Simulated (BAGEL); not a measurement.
**UHF/3-21G (density fitting with qzvpp-jkfit) run of SiHSClF (SMILES F[Si](S)Cl)**

Aim: the vertical ionisation energy of SiHSClF at UHF/3-21G (density fitting with qzvpp-jkfit), from 2 runs. 

Program for the calculation: BAGEL 1.2.2.

2 further runs of the same task are left out: 2 set aside as unsound or not needed.

### Step 1. The molecule

SiHSClF: 5 atoms, total charge 0, spin state doublet. As SMILES, `F[Si](S)Cl`. The shape is that of a PBE0-D4/def2-TZVP optimisation. This is one conformer, not always the lowest.

Bond lengths: F1–Si2 1.595 Å, Si2–S3 2.126 Å, Si2–Cl4 2.048 Å, S3–H5 1.348 Å. Angles: F1–Si2–S3 109.9°, F1–Si2–Cl4 105.6°, S3–Si2–Cl4 112.7°, Si2–S3–H5 93.2°.

### Step 2. A single-point energy at UHF/3-21G (density fitting with qzvpp-jkfit)

Input file hf.json:

```json
{ "bagel": [

{
  "title": "molecule",
  "basis": "3-21g",
  "df_basis": "qzvpp-jkfit",
  "angstrom": true,
  "geometry": [
    { "atom": "F", "xyz": [    1.365900,    0.779800,   -0.805000 ] },
    { "atom": "Si", "xyz": [    0.179200,   -0.285900,   -0.810900 ] },
    { "atom": "S", "xyz": [   -1.537100,    0.537800,    0.134500 ] },
    { "atom": "Cl", "xyz": [    0.909900,   -1.928000,    0.170400 ] },
    { "atom": "H", "xyz": [   -0.867900,    0.822600,    1.269700 ] }
  ]
},
{
  "title": "uhf",
  "nopen": 1
},
{
  "title": "print",
  "file": "orbitals.molden",
  "orbitals": true
}

]}
```

Launch:

```bash
BAGEL_NUM_THREADS=1 BAGEL hf.json > hf.out
```

Log:

```text
* using 1 threads per process

  ===============================================================
  ===============================================================

  *** Geometry ***

  { "atom" : "F", "xyz" : [      2.581177,      1.473608,     -1.521230 ] },
  { "atom" : "Si", "xyz" : [      0.338639,     -0.540273,     -1.532379 ] },
  { "atom" : "S", "xyz" : [     -2.904698,      1.016295,      0.254168 ] },
  { "atom" : "Cl", "xyz" : [      1.719462,     -3.643392,      0.322009 ] },
  { "atom" : "H", "xyz" : [     -1.640093,      1.554489,      2.399385 ] },

  Number of auxiliary basis functions:      479

  Since a DF basis is specified, we compute 2- and 3-index integrals:
    o Being stored without compression. Storage requirement is 0.010 GB

  Number of basis functions:       50
  Number of electrons      :       57

    * METHOD: MOLECULE                             0.17

  *** Open-shell HF ***

  === Nuclear Repulsion ===
   266.5033902774

      * DIIS with orbital gradients will be used.

  === UHF iteration (3-21g) ===
      0      -1239.67814927          0.04051281           0.09
      1      -1239.78058123          0.02416276           0.09
      2      -1239.80237248          0.01407185           0.09
      3      -1239.81173596          0.00092762           0.08
      4      -1239.81219955          0.00042371           0.09
      5      -1239.81231604          0.00010804           0.09
      6      -1239.81233756          0.00003354           0.09
      7      -1239.81234265          0.00001116           0.08
      8      -1239.81234363          0.00000572           0.08
      9      -1239.81234397          0.00000230           0.11
     10      -1239.81234401          0.00000097           0.10
     11      -1239.81234402          0.00000052           0.10
     12      -1239.81234402          0.00000027           0.10
     13      -1239.81234402          0.00000013           0.09
     14      -1239.81234402          0.00000006           0.09
     15      -1239.81234402          0.00000004           0.09
     16      -1239.81234402          0.00000002           0.09
     17      -1239.81234402          0.00000001           0.09
     18      -1239.81234402          0.00000000           0.09
    * SCF iteration converged.

    * S^2 (UHF) is 0.7529

    * Permanent dipole moment:
           (    0.170583,    -0.204175,     0.284539) a.u.

    * METHOD: UHF                                  1.87

    * METHOD: PRINT                                0.01

  ===============================================================
```

It took 2.2 s on 1 thread of Arm Neoverse V1, shared host; peak memory 0.085 GiB.

### Step 3. The singlet cation

Input file calc.json:

```json
{ "bagel": [

{
  "title": "molecule",
  "basis": "3-21g",
  "df_basis": "qzvpp-jkfit",
  "angstrom": "true",
  "geometry": [
    { "atom": "F", "xyz": [       1.365900,       0.779800,      -0.805000 ] },
    { "atom": "Si", "xyz": [       0.179200,      -0.285900,      -0.810900 ] },
    { "atom": "S", "xyz": [      -1.537100,       0.537800,       0.134500 ] },
    { "atom": "Cl", "xyz": [       0.909900,      -1.928000,       0.170400 ] },
    { "atom": "H", "xyz": [      -0.867900,       0.822600,       1.269700 ] }
  ]
},

{
  "title": "hf",
  "charge": 1
},

{
  "title": "print",
  "file": "orbitals.molden",
  "orbitals": "true"
}

]}
```

Launch:

```bash
BAGEL_NUM_THREADS=1 BAGEL calc.json > calc.out
```

Log:

```text
* using 1 threads per process

  ===============================================================
  ===============================================================

  *** Geometry ***

  { "atom" : "F", "xyz" : [      2.581177,      1.473608,     -1.521230 ] },
  { "atom" : "Si", "xyz" : [      0.338639,     -0.540273,     -1.532379 ] },
  { "atom" : "S", "xyz" : [     -2.904698,      1.016295,      0.254168 ] },
  { "atom" : "Cl", "xyz" : [      1.719462,     -3.643392,      0.322009 ] },
  { "atom" : "H", "xyz" : [     -1.640093,      1.554489,      2.399385 ] },

  Number of auxiliary basis functions:      479

  Since a DF basis is specified, we compute 2- and 3-index integrals:
    o Being stored without compression. Storage requirement is 0.010 GB

  Number of basis functions:       50
  Number of electrons      :       57

    * METHOD: MOLECULE                             0.18

  *** RHF ***

  === Nuclear Repulsion ===
   266.5033902774

      * DIIS with orbital gradients will be used.

  === RHF iteration (3-21g) ===
      0      -1239.27680703          0.02278844           0.05
      1      -1239.40941837          0.01485702           0.05
      2      -1239.45432422          0.00132827           0.04
      3      -1239.45515298          0.00048478           0.04
      4      -1239.45529505          0.00013303           0.05
      5      -1239.45530912          0.00003168           0.04
      6      -1239.45531011          0.00001226           0.04
      7      -1239.45531027          0.00000591           0.04
      8      -1239.45531032          0.00000287           0.06
      9      -1239.45531034          0.00000163           0.04
     10      -1239.45531034          0.00000080           0.04
     11      -1239.45531034          0.00000038           0.04
     12      -1239.45531035          0.00000016           0.04
     13      -1239.45531035          0.00000007           0.04
     14      -1239.45531035          0.00000003           0.04
     15      -1239.45531035          0.00000001           0.04
     16      -1239.45531035          0.00000001           0.04
    * SCF iteration converged.

    * Permanent dipole moment:
           (    0.483710,    -0.047753,     0.886210) a.u.

    * METHOD: HF                                   0.91

    * METHOD: PRINT                                0.01

  ===============================================================
```

It took 1.2 s on 1 thread of Arm Neoverse V1, shared host; peak memory 0.085 GiB.

### Step 4. Summary of results

At UHF/3-21G (density fitting with qzvpp-jkfit):

```
                                          quantity           value
                     doublet SiHSClF: total energy  -1239.81234 Eh
                    doublet SiHSClF: dipole moment          0.99 D
                             doublet SiHSClF: ⟨S²⟩           0.753
                      singlet cation: total energy  -1239.45531 Eh
                       singlet cation: HOMO energy       -17.44 eV
                       singlet cation: LUMO energy        -8.81 eV
                     singlet cation: HOMO–LUMO gap         8.64 eV
vertical ionisation energy (to the singlet cation)        9.715 eV
```

The vertical ionisation energy comes to 9.72 eV (937 kJ/mol). Only the singlet of the ionised species was computed; a triplet could lie lower.
